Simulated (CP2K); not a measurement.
**[B2H4O2]− (SMILES [BH2-]B(O)O) at GFN1-xTB**

Aim: the energy change on altering one bond length of [B2H4O2]− at GFN1-xTB, from 2 runs. Input form: an ASE script.

The results are computed with CP2K 2026.2.

### 1 The structure to begin with

[B2H4O2]− has 8 atoms, charge -1, and is taken as a doublet. As SMILES, `[BH2-]B(O)O`. The shape comes from GFN2-xTB, which is rough for such elements, and wasn't checked as a minimum.

Bond lengths: B1–B2 1.583 Å, B2–O3 1.464 Å, B2–O4 1.464 Å, B1–H5 1.225 Å, B1–H6 1.225 Å, O3–H7 0.955 Å, O4–H8 0.955 Å. Angles: B1–B2–O3 125.9°, B1–B2–O4 125.9°, O3–B2–O4 108.2°, B2–B1–H5 124.1°, B2–B1–H6 124.0°, B2–O3–H7 106.5°, B2–O4–H8 106.5°, H5–B1–H6 111.9°.

### 2 Energy and gradient at GFN1-xTB

Contents of calc.py:

```python
import numpy as np
from ase import Atoms
from ase.calculators.cp2k import CP2K

atoms = Atoms(['B', 'B', 'O', 'O', 'H', 'H', 'H', 'H'],
              positions=[(-0.468460, 0.996570, -0.022400),
                         (0.205060, -0.435720, 0.010230),
                         (1.535830, -0.770390, -0.499550),
                         (-0.395880, -1.654950, 0.552800),
                         (0.066850, 1.996500, -0.486230),
                         (-1.587480, 1.238570, 0.414580),
                         (1.904260, 0.039430, -0.846640),
                         (-1.260190, -1.410000, 0.877210)])
atoms.set_cell([13.5, 13.7, 11.7])
atoms.center()
template = """
&FORCE_EVAL
    METHOD QS
    &DFT
        CHARGE -1
        MULTIPLICITY 2
        UNRESTRICTED_KOHN_SHAM T
        ! Quickstep
        &QS
            METHOD XTB
            EPS_DEFAULT 1.0E-10
            &XTB
                GFN_TYPE 1
                CHECK_ATOMIC_CHARGES F
            &END XTB
        &END QS
        ! no periodic images
        &POISSON
            PERIODIC NONE
            POISSON_SOLVER ANALYTIC
        &END POISSON
        &SCF
            SCF_GUESS ATOMIC
            EPS_SCF 1.0E-07
            MAX_SCF 50
            &OT
                MINIMIZER DIIS
                PRECONDITIONER FULL_ALL
            &END OT
            &OUTER_SCF
                EPS_SCF 1.0E-07
                MAX_SCF 8
            &END OUTER_SCF
        &END SCF
        &PRINT
            &MOMENTS
                PERIODIC F
                REFERENCE COM
                MAX_MOMENT 1
            &END MOMENTS
            &MO_CUBES
                NLUMO 3
                NHOMO -1
                WRITE_CUBE F
            &END MO_CUBES
            &HIRSHFELD OFF
            &END HIRSHFELD
        &END PRINT
    &END DFT
    &SUBSYS
    &END SUBSYS
&END FORCE_EVAL
"""
calculator = CP2K(command="cp2k.psmp -s", label="job", inp=template, basis_set=None, basis_set_file=None, potential_file=None, pseudo_potential=None, xc=None, cutoff=None, max_scf=None, charge=None, uks=False,
            force_eval_method=None, print_level="LOW", poisson_solver=None, stress_tensor=False)
atoms.calc = calculator
e = atoms.get_potential_energy()
f = atoms.get_forces()
print(f"energy = {e:.6f} eV")
print("forces (eV/angstrom):")
for s, v in zip(atoms.get_chemical_symbols(), f):
    print(f"{s:2s} {v[0]:10.5f} {v[1]:10.5f} {v[2]:10.5f}")
```

Started as:

```sh
$ OMP_NUM_THREADS=1 python calc.py
```

The program printed:

```text
energy = -397.137254 eV
forces (eV/angstrom):
B    -0.23736    0.50386   -0.00823
B     0.35394   -0.75102    0.00904
O    -0.40811    0.20741    0.13486
O     0.09696    0.43958   -0.14084
H    -0.05927   -0.36367    0.10898
H     0.32006   -0.18958   -0.09741
H     0.13953    0.15772   -0.09774
H    -0.20576   -0.00430    0.09133
```

job.out, cut to the lines that bear on the results:

```text
CP2K| version string:                                       CP2K version 2026.2
[...]
 GLOBAL| Method name                                                        CP2K
[...]
 GLOBAL| Run type                                                   ENERGY_FORCE
[...]
 *** WARNING in qs_kind_types.F:2330 :: Information provided in the input ***
 *** file regarding BASIS for KIND <B> will be ignored!                   ***
 *** WARNING in qs_kind_types.F:2330 :: Information provided in the input ***
 *** file regarding BASIS for KIND <O> will be ignored!                   ***
 *** WARNING in qs_kind_types.F:2330 :: Information provided in the input ***
 *** file regarding BASIS for KIND <H> will be ignored!                   ***
[...]
                             - Atoms:                                          8
[...]
                             - Spherical basis functions:                     24
[...]
 Number of electrons:                                                         12
[...]
     1 OT DIIS     0.15E+00    0.0     0.05698913       -14.4350860117 -1.44E+01
[...]
    14 OT DIIS     0.15E+00    0.0     0.00000008       -14.5945261666 -7.24E-12
  *** SCF run converged in    14 steps ***
[...]
 TB_DIPOLE| Moment [Debye]          0.85698729      -1.82305382       0.04375061
 TB_DIPOLE| Derivative [a.u.]       0.00000000       0.00000000       0.00000000
[...]
 ENERGY| Total FORCE_EVAL ( QS ) energy [hartree]            -14.594526166557804
[...]
```

Wall time 1.6 s (1 thread of Arm Neoverse N1, shared host); peak memory 0.15 GiB.

### 3 The distorted shape

Contents of job.py:

```python
import numpy as np
from ase import Atoms
from ase.calculators.cp2k import CP2K

atoms = Atoms(['B', 'B', 'O', 'O', 'H', 'H', 'H', 'H'],
              positions=[(-0.655835, 0.646564, 0.139955),
                         (0.017685, -0.785726, 0.172585),
                         (1.348455, -1.120396, -0.337195),
                         (-0.583255, -2.004956, 0.715155),
                         (0.066850, 1.996500, -0.486230),
                         (-1.774855, 0.888564, 0.576935),
                         (1.716885, -0.310576, -0.684285),
                         (-1.447565, -1.760006, 1.039565)])
atoms.set_cell([13.5, 14.0, 11.7])
atoms.center()
inp = """
&FORCE_EVAL
 METHOD QUICKSTEP
 &DFT
  CHARGE -1
  MULTIPLICITY 2
  SPIN_POLARIZED T
  # Quickstep
  &QS
   METHOD XTB
   EPS_DEFAULT 1.0E-10
   &XTB
    GFN_TYPE 1
    CHECK_ATOMIC_CHARGES F
   &END XTB
  &END QS
  # no periodic images
  &POISSON
   PERIODIC NONE
   POISSON_SOLVER ANALYTIC
  &END POISSON
  # SCF settings
  &SCF
   SCF_GUESS ATOMIC
   EPS_SCF 1.0E-07
   MAX_SCF 50
   &OT ON
    MINIMIZER DIIS
    PRECONDITIONER FULL_ALL
   &END OT
   &OUTER_SCF
    EPS_SCF 1.0E-07
    MAX_SCF 8
   &END OUTER_SCF
  &END SCF
  &PRINT
   &MOMENTS
    PERIODIC F
    REFERENCE COM
    MAX_MOMENT 1
   &END MOMENTS
   &MO_CUBES
    NLUMO 3
    NHOMO -1
    WRITE_CUBE F
   &END MO_CUBES
   &HIRSHFELD OFF
   &END HIRSHFELD
  &END PRINT
 &END DFT
 # atoms, cell and kinds
 &SUBSYS
 &END SUBSYS
&END FORCE_EVAL
"""
calculator = CP2K(command="cp2k.psmp -s", label="job", inp=inp, basis_set=None, basis_set_file=None, potential_file=None, pseudo_potential=None, xc=None, cutoff=None, max_scf=None, charge=None, uks=False,
            force_eval_method=None, print_level="LOW", poisson_solver=None, stress_tensor=False)
atoms.calc = calculator
print("E / eV:", round(atoms.get_potential_energy(), 6))
forces = atoms.get_forces()
print(np.array2string(forces, precision=5, suppress_small=True))
print("largest force / (eV/A): %.4f" % np.linalg.norm(forces, axis=1).max())
```

Started as:

```sh
$ OMP_NUM_THREADS=1 python job.py
```

The program printed:

```text
E / eV: -396.170705
[[ 0.61693  1.90367 -0.70448]
 [ 0.68754 -0.55208 -0.18249]
 [-0.48641  0.19893  0.17119]
 [ 0.0221   0.64809 -0.15593]
 [-1.22853 -2.46287  1.10313]
 [ 0.46522  0.11018 -0.22959]
 [ 0.14332  0.19409 -0.10771]
 [-0.22017 -0.04002  0.10588]]
largest force / (eV/A): 2.9651
```

job.out, cut to the lines that bear on the results:

```text
CP2K| version string:                                       CP2K version 2026.2
[...]
 GLOBAL| Method name                                                        CP2K
[...]
 GLOBAL| Run type                                                   ENERGY_FORCE
[...]
 *** WARNING in qs_kind_types.F:2330 :: Information provided in the input ***
 *** file regarding BASIS for KIND <B> will be ignored!                   ***
 *** WARNING in qs_kind_types.F:2330 :: Information provided in the input ***
 *** file regarding BASIS for KIND <O> will be ignored!                   ***
 *** WARNING in qs_kind_types.F:2330 :: Information provided in the input ***
 *** file regarding BASIS for KIND <H> will be ignored!                   ***
[...]
                             - Atoms:                                          8
[...]
                             - Spherical basis functions:                     24
[...]
 Number of electrons:                                                         12
[...]
     1 OT DIIS     0.15E+00    0.0     0.05857795       -14.3963701808 -1.44E+01
[...]
    14 OT DIIS     0.15E+00    0.0     0.00000006       -14.5590061680 -2.00E-12
  *** SCF run converged in    14 steps ***
[...]
 TB_DIPOLE| Moment [Debye]          0.42562173      -2.83266658       0.46405901
 TB_DIPOLE| Derivative [a.u.]       0.00000000       0.00000000       0.00000000
[...]
 ENERGY| Total FORCE_EVAL ( QS ) energy [hartree]            -14.559006168027107
[...]
```

It took 1.6 s on 1 thread of Arm Neoverse N1, shared host; peak memory 0.15 GiB.

### 4 Outcome

At GFN1-xTB:

```
                                                         quantity         value
                                        first shape: total energy  -14.59453 Eh
                  first shape: HOMO energy (highest over α and β)      -2.16 eV
                                   first shape: dispersion energy  -4.32 kJ/mol
                                    distorted shape: total energy  -14.55901 Eh
              distorted shape: HOMO energy (highest over α and β)      -2.32 eV
                               distorted shape: dispersion energy  -5.04 kJ/mol
energy change with the B1–H5 bond stretched from 1.225 to 1.654 Å      0.967 eV
```

**Reading.** With the B1–H5 bond stretched from 1.225 to 1.654 Å the energy rises by 0.97 eV (22.3 kcal/mol). The first shape isn't relaxed at this level, so the change isn't measured from a minimum.
